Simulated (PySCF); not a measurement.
# Ne⁺, Ne²⁺: excitation energies in aug-cc-pVDZ-DK, part 3 of 4

Each state of neon is computed at each level; their differences give the excitation energy. How far do the methods differ?

PySCF 2.14.0; aug-cc-pVDZ-DK, scalar relativity by spin-free X2C-1e. The scripts are equivalent inputs of a driver's runs. The steps go on from the part before.

## Step 7: Ne²⁺ [He] 2s1 2p5, s spin flipped: the ladder of methods

UHF:

input.py

```python
from pyscf import gto, scf, dft, mp, cc
import basis_set_exchange as bse
mol = gto.M(atom="Ne 0 0 0", charge=2, spin=0, symmetry="D2h",
            basis=gto.basis.parse(bse.get_basis("aug-cc-pVDZ-DK", elements=["Ne"], fmt="nwchem")),
            nucmod="G")
mf = scf.UHF(mol).sfx2c1e()
mf.irrep_nelec = {'Ag': (1, 2), 'B1u': (1, 1), 'B2u': (1, 1), 'B3u': (1, 0)}
mf.kernel()
```

The program printed:

```text
damping factor = 0
level_shift factor = 0
DIIS = <class 'pyscf.scf.diis.CDIIS'>
diis_start_cycle = 1
diis_space = 10
diis_damp = 0
SCF conv_tol = 1e-09
SCF conv_tol_grad = None
number electrons alpha = 4  beta = 4
cycle= 1 E= -125.24559409134  delta_E= -0.00199  |g|= 0.0152  |ddm|= 0.0249
cycle= 2 E= -125.245640002886  delta_E= -4.59e-05  |g|= 0.00234  |ddm|= 0.00397
cycle= 3 E= -125.245641236313  delta_E= -1.23e-06  |g|= 7.11e-05  |ddm|= 0.000873
cycle= 4 E= -125.245641238552  delta_E= -2.24e-09  |g|= 1.29e-05  |ddm|= 0.000102
cycle= 5 E= -125.245641238638  delta_E= -8.57e-11  |g|= 1.43e-06  |ddm|= 2.51e-05
converged SCF energy = -125.245641238638  <S^2> = 1.0006166  2S+1 = 2.2366194
```

CPU time 0.07 s on a shared host, the integrals not counted.

The occupied shells:

| shell | electrons | mean orbital energy (eV) | spread (eV) | rms radius (bohr) |
| --- | --- | --- | --- | --- |
| 1s β | 1 | -944.60 | 0 | 0.183 |
| 1s α | 1 | -942.94 | 0 | 0.183 |
| 2s β | 1 | -93.585 | 0 | 0.910 |
| 2p β | 2 | -67.158 | 0 | 0.928 |
| 2p α | 3 | -63.660 | 3.746 | 0.928 |

⟨S²⟩ = 1.001, ⟨L²⟩ = 2.00.

Spin-orbit constants on these orbitals (cm⁻¹; bare nucleus, screened nucleus, mean field): 2p 787.4, 629.9, 556.7.

With the s spin flipped the determinant is a mixture of two multiplicities, not a spectroscopic state.

LDA:

input.py differs from the last one in:

```diff
@@ -5,3 +5,3 @@
             nucmod="G")
-mf = scf.UHF(mol).sfx2c1e()
+mf = dft.UKS(mol, xc="LDA,VWN").sfx2c1e()
 mf.irrep_nelec = {'Ag': (1, 2), 'B1u': (1, 1), 'B2u': (1, 1), 'B3u': (1, 0)}
```

The program printed:

```text
damping factor = 0
level_shift factor = 0
DIIS = <class 'pyscf.scf.diis.CDIIS'>
diis_start_cycle = 1
diis_space = 10
diis_damp = 0
SCF conv_tol = 1e-09
SCF conv_tol_grad = None
number electrons alpha = 4  beta = 4
XC functionals = LDA,VWN
    P. A. M. Dirac.,  Math. Proc. Cambridge Philos. Soc. 26, 376 (1930)
    F. Bloch.,  Z. Phys. 57, 545 (1929)
    S. H. Vosko, L. Wilk, and M. Nusair.,  Can. J. Phys. 58, 1200 (1980)
cycle= 1 E= -125.033427341458  delta_E= -0.00185  |g|= 0.00716  |ddm|= 0.118
cycle= 2 E= -125.033440741308  delta_E= -1.34e-05  |g|= 0.00342  |ddm|= 0.0131
cycle= 3 E= -125.033443797383  delta_E= -3.06e-06  |g|= 0.000398  |ddm|= 0.00492
cycle= 4 E= -125.033443846972  delta_E= -4.96e-08  |g|= 9.12e-06  |ddm|= 0.000556
cycle= 5 E= -125.033443846995  delta_E= -2.34e-11  |g|= 7.19e-09  |ddm|= 1.34e-05
converged SCF energy = -125.033443846995  <S^2> = 1.0000106  2S+1 = 2.2360775
```

CPU time 0.14 s on a shared host, the integrals not counted.

PBE:

input.py differs from the last one in:

```diff
@@ -5,3 +5,3 @@
             nucmod="G")
-mf = dft.UKS(mol, xc="LDA,VWN").sfx2c1e()
+mf = dft.UKS(mol, xc="PBE").sfx2c1e()
 mf.irrep_nelec = {'Ag': (1, 2), 'B1u': (1, 1), 'B2u': (1, 1), 'B3u': (1, 0)}
```

The program printed:

```text
damping factor = 0
level_shift factor = 0
DIIS = <class 'pyscf.scf.diis.CDIIS'>
diis_start_cycle = 1
diis_space = 10
diis_damp = 0
SCF conv_tol = 1e-09
SCF conv_tol_grad = None
number electrons alpha = 4  beta = 4
XC functionals = PBE
    J. P. Perdew, K. Burke, and M. Ernzerhof.,  Phys. Rev. Lett. 77, 3865 (1996)
    J. P. Perdew, K. Burke, and M. Ernzerhof.,  Phys. Rev. Lett. 78, 1396 (1997)
    J. P. Perdew, K. Burke, and M. Ernzerhof.,  Phys. Rev. Lett. 77, 3865 (1996)
    J. P. Perdew, K. Burke, and M. Ernzerhof.,  Phys. Rev. Lett. 78, 1396 (1997)
cycle= 1 E= -125.679783030144  delta_E= -0.00111  |g|= 0.0054  |ddm|= 0.0832
cycle= 2 E= -125.679791123568  delta_E= -8.09e-06  |g|= 0.00234  |ddm|= 0.0118
cycle= 3 E= -125.679792606865  delta_E= -1.48e-06  |g|= 0.000403  |ddm|= 0.0034
cycle= 4 E= -125.679792651264  delta_E= -4.44e-08  |g|= 2.77e-06  |ddm|= 0.000597
cycle= 5 E= -125.679792651266  delta_E= -2.33e-12  |g|= 6.78e-08  |ddm|= 3.9e-06
converged SCF energy = -125.679792651266  <S^2> = 1.000038  2S+1 = 2.2361019
```

CPU time 0.24 s on a shared host, the integrals not counted.

PBE0:

input.py differs from the last one in:

```diff
@@ -5,3 +5,3 @@
             nucmod="G")
-mf = dft.UKS(mol, xc="PBE").sfx2c1e()
+mf = dft.UKS(mol, xc="PBE0").sfx2c1e()
 mf.irrep_nelec = {'Ag': (1, 2), 'B1u': (1, 1), 'B2u': (1, 1), 'B3u': (1, 0)}
```

The program printed:

```text
damping factor = 0
level_shift factor = 0
DIIS = <class 'pyscf.scf.diis.CDIIS'>
diis_start_cycle = 1
diis_space = 10
diis_damp = 0
SCF conv_tol = 1e-09
SCF conv_tol_grad = None
number electrons alpha = 4  beta = 4
XC functionals = PBE0
    C. Adamo and V. Barone.,  J. Chem. Phys. 110, 6158 (1999)
    M. Ernzerhof and G. E. Scuseria.,  J. Chem. Phys. 110, 5029 (1999)
cycle= 1 E= -125.635594669776  delta_E= -0.000846  |g|= 0.00738  |ddm|= 0.06
cycle= 2 E= -125.63561067523  delta_E= -1.6e-05  |g|= 0.00235  |ddm|= 0.0143
cycle= 3 E= -125.635612259594  delta_E= -1.58e-06  |g|= 0.000542  |ddm|= 0.00349
cycle= 4 E= -125.635612348501  delta_E= -8.89e-08  |g|= 1.98e-05  |ddm|= 0.000916
cycle= 5 E= -125.635612348574  delta_E= -7.31e-11  |g|= 1.43e-05  |ddm|= 2.89e-05
converged SCF energy = -125.635612348574  <S^2> = 1.0001078  2S+1 = 2.2361644
```

It used 0.25 s of CPU time after the integrals (shared host).

r2SCAN:

input.py differs from the last one in:

```diff
@@ -5,3 +5,3 @@
             nucmod="G")
-mf = dft.UKS(mol, xc="PBE0").sfx2c1e()
+mf = dft.UKS(mol, xc="R2SCAN").sfx2c1e()
 mf.irrep_nelec = {'Ag': (1, 2), 'B1u': (1, 1), 'B2u': (1, 1), 'B3u': (1, 0)}
```

The program printed:

```text
damping factor = 0
level_shift factor = 0
DIIS = <class 'pyscf.scf.diis.CDIIS'>
diis_start_cycle = 1
diis_space = 10
diis_damp = 0
SCF conv_tol = 1e-09
SCF conv_tol_grad = None
number electrons alpha = 4  beta = 4
XC functionals = R2SCAN
    J. W. Furness, A. D. Kaplan, J. Ning, J. P. Perdew, and J. Sun.,  J. Phys. Chem. Lett. 11, 8208-8215 (2020)
    J. W. Furness, A. D. Kaplan, J. Ning, J. P. Perdew, and J. Sun.,  J. Phys. Chem. Lett. 11, 9248-9248 (2020)
    J. W. Furness, A. D. Kaplan, J. Ning, J. P. Perdew, and J. Sun.,  J. Phys. Chem. Lett. 11, 8208-8215 (2020)
    J. W. Furness, A. D. Kaplan, J. Ning, J. P. Perdew, and J. Sun.,  J. Phys. Chem. Lett. 11, 9248-9248 (2020)
cycle= 1 E= -125.668217934463  delta_E= -0.00136  |g|= 0.011  |ddm|= 0.0762
cycle= 2 E= -125.668248869854  delta_E= -3.09e-05  |g|= 0.00433  |ddm|= 0.022
cycle= 3 E= -125.668254108225  delta_E= -5.24e-06  |g|= 0.0006  |ddm|= 0.00606
cycle= 4 E= -125.668254229751  delta_E= -1.22e-07  |g|= 1.38e-05  |ddm|= 0.00114
cycle= 5 E= -125.668254229833  delta_E= -8.14e-11  |g|= 5.09e-07  |ddm|= 2.82e-05
converged SCF energy = -125.668254229833  <S^2> = 1.0000921  2S+1 = 2.2361503
```

CPU time 0.49 s on a shared host, the integrals not counted.

BLYP:

input.py differs from the last one in:

```diff
@@ -5,3 +5,3 @@
             nucmod="G")
-mf = dft.UKS(mol, xc="R2SCAN").sfx2c1e()
+mf = dft.UKS(mol, xc="BLYP").sfx2c1e()
 mf.irrep_nelec = {'Ag': (1, 2), 'B1u': (1, 1), 'B2u': (1, 1), 'B3u': (1, 0)}
```

The program printed:

```text
damping factor = 0
level_shift factor = 0
DIIS = <class 'pyscf.scf.diis.CDIIS'>
diis_start_cycle = 1
diis_space = 10
diis_damp = 0
SCF conv_tol = 1e-09
SCF conv_tol_grad = None
number electrons alpha = 4  beta = 4
XC functionals = BLYP
    A. D. Becke.,  Phys. Rev. A 38, 3098 (1988)
    C. Lee, W. Yang, and R. G. Parr.,  Phys. Rev. B 37, 785 (1988)
    B. Miehlich, A. Savin, H. Stoll, and H. Preuss.,  Chem. Phys. Lett. 157, 200 (1989)
cycle= 1 E= -125.790991045987  delta_E= -0.00123  |g|= 0.00669  |ddm|= 0.0878
cycle= 2 E= -125.791002045007  delta_E= -1.1e-05  |g|= 0.00338  |ddm|= 0.0145
cycle= 3 E= -125.791005145887  delta_E= -3.1e-06  |g|= 0.000357  |ddm|= 0.00463
cycle= 4 E= -125.791005182369  delta_E= -3.65e-08  |g|= 4.94e-06  |ddm|= 0.000567
cycle= 5 E= -125.791005182376  delta_E= -6.86e-12  |g|= 8.7e-08  |ddm|= 6.78e-06
converged SCF energy = -125.791005182376  <S^2> = 1.0000452  2S+1 = 2.2361084
```

It used 0.25 s of CPU time after the integrals (shared host).

M06-2X:

input.py differs from the last one in:

```diff
@@ -5,3 +5,3 @@
             nucmod="G")
-mf = dft.UKS(mol, xc="BLYP").sfx2c1e()
+mf = dft.UKS(mol, xc="M062X").sfx2c1e()
 mf.irrep_nelec = {'Ag': (1, 2), 'B1u': (1, 1), 'B2u': (1, 1), 'B3u': (1, 0)}
```

The program printed:

```text
damping factor = 0
level_shift factor = 0
DIIS = <class 'pyscf.scf.diis.CDIIS'>
diis_start_cycle = 1
diis_space = 10
diis_damp = 0
SCF conv_tol = 1e-09
SCF conv_tol_grad = None
number electrons alpha = 4  beta = 4
XC functionals = M062X
    Y. Zhao and D. G. Truhlar.,  Theor. Chem. Acc. 120, 215 (2008)
    Y. Zhao and D. G. Truhlar.,  Theor. Chem. Acc. 120, 215 (2008)
cycle= 1 E= -125.689330010829  delta_E= -0.000784  |g|= 0.00849  |ddm|= 0.0652
cycle= 2 E= -125.689355917757  delta_E= -2.59e-05  |g|= 0.00178  |ddm|= 0.0148
cycle= 3 E= -125.689357297305  delta_E= -1.38e-06  |g|= 0.000492  |ddm|= 0.00331
cycle= 4 E= -125.689357362789  delta_E= -6.55e-08  |g|= 2.86e-05  |ddm|= 0.000769
cycle= 5 E= -125.689357363059  delta_E= -2.71e-10  |g|= 7.41e-07  |ddm|= 4.7e-05
converged SCF energy = -125.689357363059  <S^2> = 1.0000337  2S+1 = 2.2360981
```

CPU time 0.48 s on a shared host, the integrals not counted.

PW91:

input.py differs from the last one in:

```diff
@@ -5,3 +5,3 @@
             nucmod="G")
-mf = dft.UKS(mol, xc="M062X").sfx2c1e()
+mf = dft.UKS(mol, xc="PW91,PW91").sfx2c1e()
 mf.irrep_nelec = {'Ag': (1, 2), 'B1u': (1, 1), 'B2u': (1, 1), 'B3u': (1, 0)}
```

The program printed:

```text
damping factor = 0
level_shift factor = 0
DIIS = <class 'pyscf.scf.diis.CDIIS'>
diis_start_cycle = 1
diis_space = 10
diis_damp = 0
SCF conv_tol = 1e-09
SCF conv_tol_grad = None
number electrons alpha = 4  beta = 4
XC functionals = PW91,PW91
    J. P. Perdew. In P. Ziesche and H. Eschrig, editors, Proceedings of the 75. WE-Heraeus-Seminar and 21st Annual International Symposium on Electronic Structure of Solids, 11. Berlin, 1991. Akademie Verlag.
    J. P. Perdew, J. A. Chevary, S. H. Vosko, K. A. Jackson, M. R. Pederson, D. J. Singh, and C. Fiolhais.,  Phys. Rev. B 46, 6671 (1992)
    J. P. Perdew, J. A. Chevary, S. H. Vosko, K. A. Jackson, M. R. Pederson, D. J. Singh, and C. Fiolhais.,  Phys. Rev. B 48, 4978 (1993)
    J. P. Perdew. In P. Ziesche and H. Eschrig, editors, Proceedings of the 75. WE-Heraeus-Seminar and 21st Annual International Symposium on Electronic Structure of Solids, 11. Berlin, 1991. Akademie Verlag.
    J. P. Perdew, J. A. Chevary, S. H. Vosko, K. A. Jackson, M. R. Pederson, D. J. Singh, and C. Fiolhais.,  Phys. Rev. B 46, 6671 (1992)
    J. P. Perdew, J. A. Chevary, S. H. Vosko, K. A. Jackson, M. R. Pederson, D. J. Singh, and C. Fiolhais.,  Phys. Rev. B 48, 4978 (1993)
cycle= 1 E= -125.753609468151  delta_E= -0.00122  |g|= 0.0104  |ddm|= 0.0906
cycle= 2 E= -125.753631295258  delta_E= -2.18e-05  |g|= 0.00561  |ddm|= 0.0222
cycle= 3 E= -125.753639825082  delta_E= -8.53e-06  |g|= 0.000279  |ddm|= 0.00737
cycle= 4 E= -125.753639848678  delta_E= -2.36e-08  |g|= 3.09e-06  |ddm|= 0.000491
cycle= 5 E= -125.753639848681  delta_E= -2.87e-12  |g|= 7.78e-08  |ddm|= 4.22e-06
converged SCF energy = -125.753639848681  <S^2> = 1.0000337  2S+1 = 2.2360981
```

It used 0.27 s of CPU time after the integrals (shared host).

CAM-B3LYP:

input.py differs from the last one in:

```diff
@@ -5,3 +5,3 @@
             nucmod="G")
-mf = dft.UKS(mol, xc="PW91,PW91").sfx2c1e()
+mf = dft.UKS(mol, xc="CAMB3LYP").sfx2c1e()
 mf.irrep_nelec = {'Ag': (1, 2), 'B1u': (1, 1), 'B2u': (1, 1), 'B3u': (1, 0)}
```

The program printed:

```text
damping factor = 0
level_shift factor = 0
DIIS = <class 'pyscf.scf.diis.CDIIS'>
diis_start_cycle = 1
diis_space = 10
diis_damp = 0
SCF conv_tol = 1e-09
SCF conv_tol_grad = None
number electrons alpha = 4  beta = 4
XC functionals = CAMB3LYP
    T. Yanai, D. P. Tew, and N. C. Handy.,  Chem. Phys. Lett. 393, 51 (2004)
cycle= 1 E= -125.721943025282  delta_E= -0.000992  |g|= 0.00738  |ddm|= 0.0682
cycle= 2 E= -125.72196388275  delta_E= -2.09e-05  |g|= 0.00179  |ddm|= 0.0135
cycle= 3 E= -125.721965045367  delta_E= -1.16e-06  |g|= 0.000621  |ddm|= 0.00305
cycle= 4 E= -125.721965158148  delta_E= -1.13e-07  |g|= 2.49e-05  |ddm|= 0.000974
cycle= 5 E= -125.721965158435  delta_E= -2.86e-10  |g|= 1.21e-06  |ddm|= 4.37e-05
converged SCF energy = -125.721965158435  <S^2> = 1.0000843  2S+1 = 2.2361434
```

CPU time 0.35 s on a shared host, the integrals not counted.

## Step 8: Ne²⁺ [He] 2s1 2p5, s spin flipped, continued

MP2 (valence):

Edit input.py of step 7 so:

```diff
@@ -5,4 +5,5 @@
             nucmod="G")
-mf = dft.UKS(mol, xc="CAMB3LYP").sfx2c1e()
+mf = scf.UHF(mol).sfx2c1e()
 mf.irrep_nelec = {'Ag': (1, 2), 'B1u': (1, 1), 'B2u': (1, 1), 'B3u': (1, 0)}
 mf.kernel()
+mp.UMP2(mf, frozen=1).kernel()
```

The driver printed no log here.

With 6 electrons correlated, the MP2 correlation energy is -0.17373 hartree (-0.02862 same spin, -0.14512 opposite spin); the SCS form gives -0.18368. Largest pairs of shells: 2p-2p -0.1203, 2s-2p -0.0535, 2s-2s 0.0000.

(Part 3 of 4 ends here.)
